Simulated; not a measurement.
# H3Pt27N slab: relaxing the atoms and nudged elastic band, part 3 of 3

The task, for H3Pt27N slab: 3 runs in a chain (relaxing the atoms and nudged elastic band).

DFT PBE, scalar-relativistic, plane waves, PAW. The steps go on from the part before.

### 4 Nudged elastic band

It takes the final geometry of step 2.

input.yaml

```yaml
crystal:
  lattice:
    - [8.3240610281, 0.0, 0.0]
    - [4.1620305141, 7.208848313, 0.0]
    - [0.0, 0.0, 21.5310449126]
  atoms:
    - { symbol: Pt, position: [0.1111111111, 0.1111111111, 0.3947787966] }
    - { symbol: Pt, position: [0.4444444444, 0.1111111111, 0.3947787966] }
    - { symbol: Pt, position: [0.7777777778, 0.1111111111, 0.3947787966] }
    - { symbol: Pt, position: [0.1111111111, 0.4444444444, 0.3947787966] }
    - { symbol: Pt, position: [0.4444444444, 0.4444444444, 0.3947787966] }
    - { symbol: Pt, position: [0.7777777778, 0.4444444444, 0.3947787966] }
    - { symbol: Pt, position: [0.1111111111, 0.7777777778, 0.3947787966] }
    - { symbol: Pt, position: [0.4444444444, 0.7777777778, 0.3947787966] }
    - { symbol: Pt, position: [0.7777777778, 0.7777777778, 0.3947787966] }
    - { symbol: Pt, position: [-0.1108729809, 0.2217759853, 0.502723993] }
    - { symbol: Pt, position: [0.2219645209, 0.22197765, 0.5048199293] }
    - { symbol: Pt, position: [0.5560578291, 0.2219645209, 0.5048199293] }
    - { symbol: Pt, position: [-0.1112747581, 0.5556257887, 0.5034676395] }
    - { symbol: Pt, position: [0.22197765, 0.5560578291, 0.5048199293] }
    - { symbol: Pt, position: [0.5556257887, 0.5556489694, 0.5034676395] }
    - { symbol: Pt, position: [-0.1109030044, 0.8891270191, 0.502723993] }
    - { symbol: Pt, position: [0.2217759853, 0.8890969956, 0.502723993] }
    - { symbol: Pt, position: [0.5556489694, 0.8887252419, 0.5034676395] }
    - { symbol: Pt, position: [0.0, 0.0, 0.6123858147] }
    - { symbol: Pt, position: [0.3334808176, -0.0025079081, 0.6121510712] }
    - { symbol: Pt, position: [0.6690774993, -0.0024728349, 0.6120701886] }
    - { symbol: Pt, position: [-0.0024728349, 0.3333953356, 0.6120701886] }
    - { symbol: Pt, position: [0.3333333333, 0.3333333333, 0.6157825263] }
    - { symbol: Pt, position: [0.6690270905, 0.3334808176, 0.6121510712] }
    - { symbol: Pt, position: [-0.0025079081, 0.6690270905, 0.6121510712] }
    - { symbol: Pt, position: [0.3333953356, 0.6690774993, 0.6120701886] }
    - { symbol: Pt, position: [0.6666666667, 0.6666666667, 0.6133535195] }
    - { symbol: "N", position: [0.3333333333, 0.3333333333, 0.7130889067] }
    - { symbol: H, position: [0.448989211, 0.3348491051, 0.728344999] }
    - { symbol: H, position: [0.2161616839, 0.448989211, 0.728344999] }
    - { symbol: H, position: [0.3348491051, 0.2161616839, 0.728344999] }
scf:
  occupations: { method: gaussian, width: 0.1 }
output:
  forces: true
hamiltonian:
  xc: pbe
kpoints:
  mp_grid: { grid: [3, 3, 1] }
efield:
  axis: 3
  dipole_correction: true
neb:
  images: 5
  f_tol: 0.05
  max_iterations: 60
  order_check: false
  initial_path: idpp
  constraints: [{ sites: [0, 1, 2, 3, 4, 5, 6, 7, 8] }]
  final_atoms:
    - { symbol: Pt, position: [0.1111111111, 0.1111111111, 0.3947787966] }
    - { symbol: Pt, position: [0.4444444444, 0.1111111111, 0.3947787966] }
    - { symbol: Pt, position: [0.7777777778, 0.1111111111, 0.3947787966] }
    - { symbol: Pt, position: [0.1111111111, 0.4444444444, 0.3947787966] }
    - { symbol: Pt, position: [0.4444444444, 0.4444444444, 0.3947787966] }
    - { symbol: Pt, position: [0.7777777778, 0.4444444445, 0.3947787966] }
    - { symbol: Pt, position: [0.1111111111, 0.7777777778, 0.3947787966] }
    - { symbol: Pt, position: [0.4444444444, 0.7777777778, 0.3947787966] }
    - { symbol: Pt, position: [0.7777777778, 0.7777777778, 0.3947787966] }
    - { symbol: Pt, position: [-0.1106087806, 0.2219644905, 0.5048197021] }
    - { symbol: Pt, position: [0.2224603323, 0.2217760248, 0.5027238063] }
    - { symbol: Pt, position: [0.5552978238, 0.2219776235, 0.5048197021] }
    - { symbol: Pt, position: [-0.1110408626, 0.5556489886, 0.5034674195] }
    - { symbol: Pt, position: [0.2220585407, 0.555625804, 0.5034674195] }
    - { symbol: Pt, position: [0.5553109568, 0.5560578861, 0.5048197021] }
    - { symbol: Pt, position: [-0.1110176781, 0.8887252073, 0.5034674195] }
    - { symbol: Pt, position: [0.2224303096, 0.8891269989, 0.5027238063] }
    - { symbol: Pt, position: [0.5551093582, 0.8890969762, 0.5027238063] }
    - { symbol: Pt, position: [0.0024107928, -0.0024727826, 0.6120699094] }
    - { symbol: Pt, position: [0.3333333333, 0.0, 0.6123854939] }
    - { symbol: Pt, position: [0.6668141334, -0.002507856, 0.6121507865] }
    - { symbol: Pt, position: [0.0023603893, 0.3334808, 0.6121507865] }
    - { symbol: Pt, position: [0.3308605508, 0.3333953231, 0.6120699094] }
    - { symbol: Pt, position: [0.6666666667, 0.3333333333, 0.6157821984] }
    - { symbol: Pt, position: [0.0, 0.6666666667, 0.6133531584] }
    - { symbol: Pt, position: [0.3308254773, 0.669027056, 0.6121507865] }
    - { symbol: Pt, position: [0.6667286564, 0.6690774595, 0.6120699094] }
    - { symbol: "N", position: [0.6666666667, 0.3333333333, 0.7130886777] }
    - { symbol: H, position: [0.7823223872, 0.3348492957, 0.7283448188] }
    - { symbol: H, position: [0.5494949838, 0.4489890538, 0.7283448188] }
    - { symbol: H, position: [0.6681826291, 0.2161616504, 0.7283448188] }
```

Launch:

```bash
> dft run input.yaml --threads 8 --pin off --max-ram 24576MiB --backend cpu --events-out ev --progress --plain --runs-dir out
```

Log, shortened:

```text
Warning: neb: disabling space-group detection — the band's intermediate images generally break the endpoint symmetry, so no spatial operation reduces the k-mesh or symmetrises the density, except that a semilocal band can use its path's symmetry ahead of convergence; time reversal is [...]
Warning: RAYON_NUM_THREADS=8 ignored (pool sized by the plan → 8); use --threads N
[...]
Pseudopotentials: kind: paw
Pseudopotential: Pt, paw, valence charge 18, recommended cutoff 420 eV (normal), Pt.paw
Pseudopotential: N, paw, valence charge 5, recommended cutoff 420 eV (normal), N.paw
[...]
NSCF: frozen V_eff on 5 k-points
NEB image 6
[...]
SCF iter  12: F=-338544.473868 eV  HF=-338544.473868 eV  |F-HF|=2.18e-7  |Δ(HF+E_count)|=   8.62e-7  Δρ=1.55e-6  dr2=6.14e-8  ethr=2.02e-11  p=0.594 e·Å  D=8.31e-2 V/Å  ΔV_dip=-1.79 eV  dr2_dipole=1.22e-11  V_vac-E_F(+/−)=4.03/5.82 eV  ⟨swp⟩=4.0  Hψ=4699  notcnv=0
[...]
NSCF: frozen V_eff on 5 k-points
NEB end point (image 0): max|allowed force component| = 1.440e-2 eV/Å (the criterion of neb.relax_end_points is 1.000e-2)
NEB end point (image 6): max|allowed force component| = 1.440e-2 eV/Å (the criterion of neb.relax_end_points is 1.000e-2)
NEB image 1
```

### 5 The output, continued

Output, continued, shortened:

```text
SCF iter   1: F=—  HF=-338544.324269 eV  |F-HF|=—  |Δ(HF+E_count)|=         —  Δρ=9.33e-3  dr2=2.39e0  ethr=1.77e-3  p=0.369 e·Å  D=5.17e-2 V/Å  ΔV_dip=-1.11 eV  dr2_dipole=1.02e-1  V_vac-E_F(+/−)=4.30/5.41 eV  ⟨swp⟩=7.0  Hψ=6182  notcnv=0  defer=103
[...]
NEB image 2
[...]
NEB image 3
[...]
NEB image 4
[...]
SCF iter   7: F=—  HF=-338543.655951 eV  |F-HF|=—  |Δ(HF+E_count)|=   1.15e-4  Δρ=1.24e-4  dr2=6.16e-4  ethr=5.22e-7  p=0.518 e·Å  D=7.26e-2 V/Å  ΔV_dip=-1.56 eV  dr2_dipole=5.03e-5  V_vac-E_F(+/−)=4.27/5.83 eV  ⟨swp⟩=2.0  Hψ=1987  notcnv=0  defer=150
```

### 6 The log goes on

The log, continued, shortened:

```text
SCF iter   8: F=—  HF=-338543.655923 eV  |F-HF|=—  |Δ(HF+E_count)|=   2.89e-5  Δρ=5.11e-5  dr2=8.91e-5  ethr=1.25e-7  p=0.517 e·Å  D=7.24e-2 V/Å  ΔV_dip=-1.56 eV  dr2_dipole=1.14e-5  V_vac-E_F(+/−)=4.27/5.83 eV  ⟨swp⟩=2.0  Hψ=2031  notcnv=0  defer=150
[...]
NEB image 5
[...]
    - { symbol: Pt, position: [0.6689722317198559, 0.6634945274724302, 0.6120317203434477] }
    - { symbol: N, position: [0.5025519073316216, 0.32637042502359737, 0.7349394654242939] }
    - { symbol: H, position: [0.6190241819529514, 0.3230985498623723, 0.7513646659986294] }
    - { symbol: H, position: [0.3886650063531339, 0.44412142862737775, 0.7502070984501678] }
    - { symbol: H, position: [0.49915537434820584, 0.21250606256576196, 0.750383112312881] }
```

It took 24 min on 8 threads of Intel Xeon Platinum 8259CL at 2.50GHz (Skylake/Cascade Lake), shared host; peak memory 15 GiB.

### 7 The band, image by image

The 5 inner images lie between the fixed ends 0 and 6. Energy is taken from image 0, and the path length is the program's own coordinate along the band.

| image | path (Å) | energy (eV) | H31 x y z (Å) | N28 x y z (Å) | band force (eV/Å) |
| --- | --- | --- | --- | --- | --- |
| 0 | 0.000 | 0.0000 | 3.69 1.56 15.68 | 4.16 2.40 15.35 | - |
| 1 | 1.101 | 0.0649 | 4.19 1.55 15.80 | 4.60 2.38 15.38 | 0.041 |
| 2 | 2.201 | 0.3935 | 4.73 1.54 16.05 | 5.07 2.37 15.55 | 0.013 |
| 3* | 3.302 | 0.8417 | 5.04 1.53 16.16 | 5.54 2.35 15.82 | 0.045 |
| 4 | 4.412 | 0.3970 | 5.41 1.55 15.71 | 6.02 2.36 15.55 | 0.019 |
| 5 | 5.521 | 0.0657 | 5.92 1.56 15.59 | 6.49 2.38 15.38 | 0.018 |
| 6 | 6.632 | 0.0000 | 6.46 1.56 15.68 | 6.94 2.40 15.35 | - |

The star marks the climbing image.

image, energy (eV) and a bar:
```
        0      0.000 
        1      0.065 ##
        2      0.393 ##############
        3      0.842 ##############################
        4      0.397 ##############
        5      0.066 ##
        6      0.000
```

The top of the band by iteration:

| iteration | highest image above image 0 (eV) | largest band force (eV/Å) |
| --- | --- | --- |
| 1 | 0.9943 | 1.482 |
| 2 | 0.8875 | 0.680 |
| 3 | 0.8488 | 1.208 |
| 4 | 0.8434 | 0.233 |
| 5 | 0.8430 | 0.107 |
| 6 | 0.8417 | 0.045 |

Positions (Å) of images 0, 3, 6:

```xyz
31
Lattice="8.324 0.000 0.000 4.162 7.209 0.000 0.000 0.000 21.531" Properties=species:S:1:pos:R:3 pbc="T T T" image=0 dE=0.0000
Pt    1.387    0.801    8.500
Pt    4.162    0.801    8.500
Pt    6.937    0.801    8.500
Pt    2.775    3.204    8.500
Pt    5.549    3.204    8.500
Pt    8.324    3.204    8.500
Pt    4.162    5.607    8.500
Pt    6.937    5.607    8.500
Pt    9.711    5.607    8.500
Pt    0.000    1.599   10.824
Pt    2.772    1.600   10.869
Pt    5.552    1.600   10.869
Pt    1.386    4.005   10.840
Pt    4.162    4.009   10.869
Pt    6.938    4.006   10.840
Pt    2.777    6.410   10.824
Pt    5.547    6.409   10.824
Pt    8.324    6.407   10.840
Pt    0.000    0.000   13.185
Pt    2.765   -0.018   13.180
Pt    5.559   -0.018   13.179
Pt    1.367    2.403   13.179
Pt    4.162    2.403   13.258
Pt    6.957    2.404   13.180
Pt    2.764    4.823   13.180
Pt    5.560    4.823   13.179
Pt    8.324    4.806   13.206
N     4.162    2.403   15.354
H     5.131    2.414   15.682
H     3.668    3.237   15.682
H     3.687    1.558   15.682
31
Lattice="8.324 0.000 0.000 4.162 7.209 0.000 0.000 0.000 21.531" Properties=species:S:1:pos:R:3 pbc="T T T" image=3 dE=0.8417
Pt    1.387    0.801    8.500
Pt    4.162    0.801    8.500
Pt    6.937    0.801    8.500
Pt    2.775    3.204    8.500
Pt    5.549    3.204    8.500
Pt    8.324    3.204    8.500
Pt    4.162    5.607    8.500
Pt    6.937    5.607    8.500
Pt    9.711    5.607    8.500
Pt   -0.005    1.598   10.849
Pt    2.787    1.598   10.850
Pt    5.552    1.588   10.837
Pt    1.391    3.996   10.839
Pt    4.166    3.996   10.839
Pt    6.939    3.996   10.839
Pt    2.781    6.401   10.834
Pt    5.553    6.404   10.834
Pt    8.324    6.401   10.834
Pt    0.007   -0.021   13.183
Pt    2.781   -0.021   13.184
Pt    5.556   -0.036   13.162
Pt    1.394    2.379   13.188
Pt    4.167    2.382   13.197
Pt    6.945    2.381   13.195
Pt    2.782    4.783   13.178
Pt    5.556    4.792   13.164
Pt    8.330    4.783   13.178
N     5.542    2.353   15.824
H     6.498    2.329   16.178
H     5.084    3.202   16.153
H     5.039    1.532   16.157
31
Lattice="8.324 0.000 0.000 4.162 7.209 0.000 0.000 0.000 21.531" Properties=species:S:1:pos:R:3 pbc="T T T" image=6 dE=0.0000
Pt    1.387    0.801    8.500
Pt    4.162    0.801    8.500
Pt    6.937    0.801    8.500
Pt    2.775    3.204    8.500
Pt    5.549    3.204    8.500
Pt    8.324    3.204    8.500
Pt    4.162    5.607    8.500
Pt    6.937    5.607    8.500
Pt    9.711    5.607    8.500
Pt    0.003    1.600   10.869
Pt    2.775    1.599   10.824
Pt    5.546    1.600   10.869
Pt    1.388    4.006   10.840
Pt    4.161    4.005   10.840
Pt    6.937    4.009   10.869
Pt    2.775    6.407   10.840
Pt    5.552    6.410   10.824
Pt    8.321    6.409   10.824
Pt    0.010   -0.018   13.179
Pt    2.775    0.000   13.185
Pt    5.540   -0.018   13.180
Pt    1.408    2.404   13.180
Pt    4.142    2.403   13.179
Pt    6.937    2.403   13.258
Pt    2.775    4.806   13.206
Pt    5.538    4.823   13.180
Pt    8.335    4.823   13.179
N     6.937    2.403   15.354
H     7.906    2.414   15.682
H     6.443    3.237   15.682
H     6.462    1.558   15.682
```

### 8 Results

What follows sums up all 3 parts.

| step | energy above the lowest (eV) | gap on the mesh (eV) | time |
| --- | --- | --- | --- |
| 2 | 0.000 | 0.00 | 87 s |
| 3 | 0.000 | n/a | 58 s |

| quantity | value |
| --- | --- |
| barrier forwards | 0.84 eV |
| barrier backwards | 0.84 eV |
| second end relative to first | 0.000 eV |
| highest image | 3 of 0 to 6, climbing |
| band iterations | 6 |

Along this path the system climbs 0.84 eV from the first end (33 kT at 300 K); with a typical attempt rate of 10^13 per second that is roughly 10^-1 events a second. The two ends lie within 1 meV of each other. The input switches the test of curvatures off, so the top was not shown to be a first-order saddle. Spin-orbit coupling is left out for Pt.
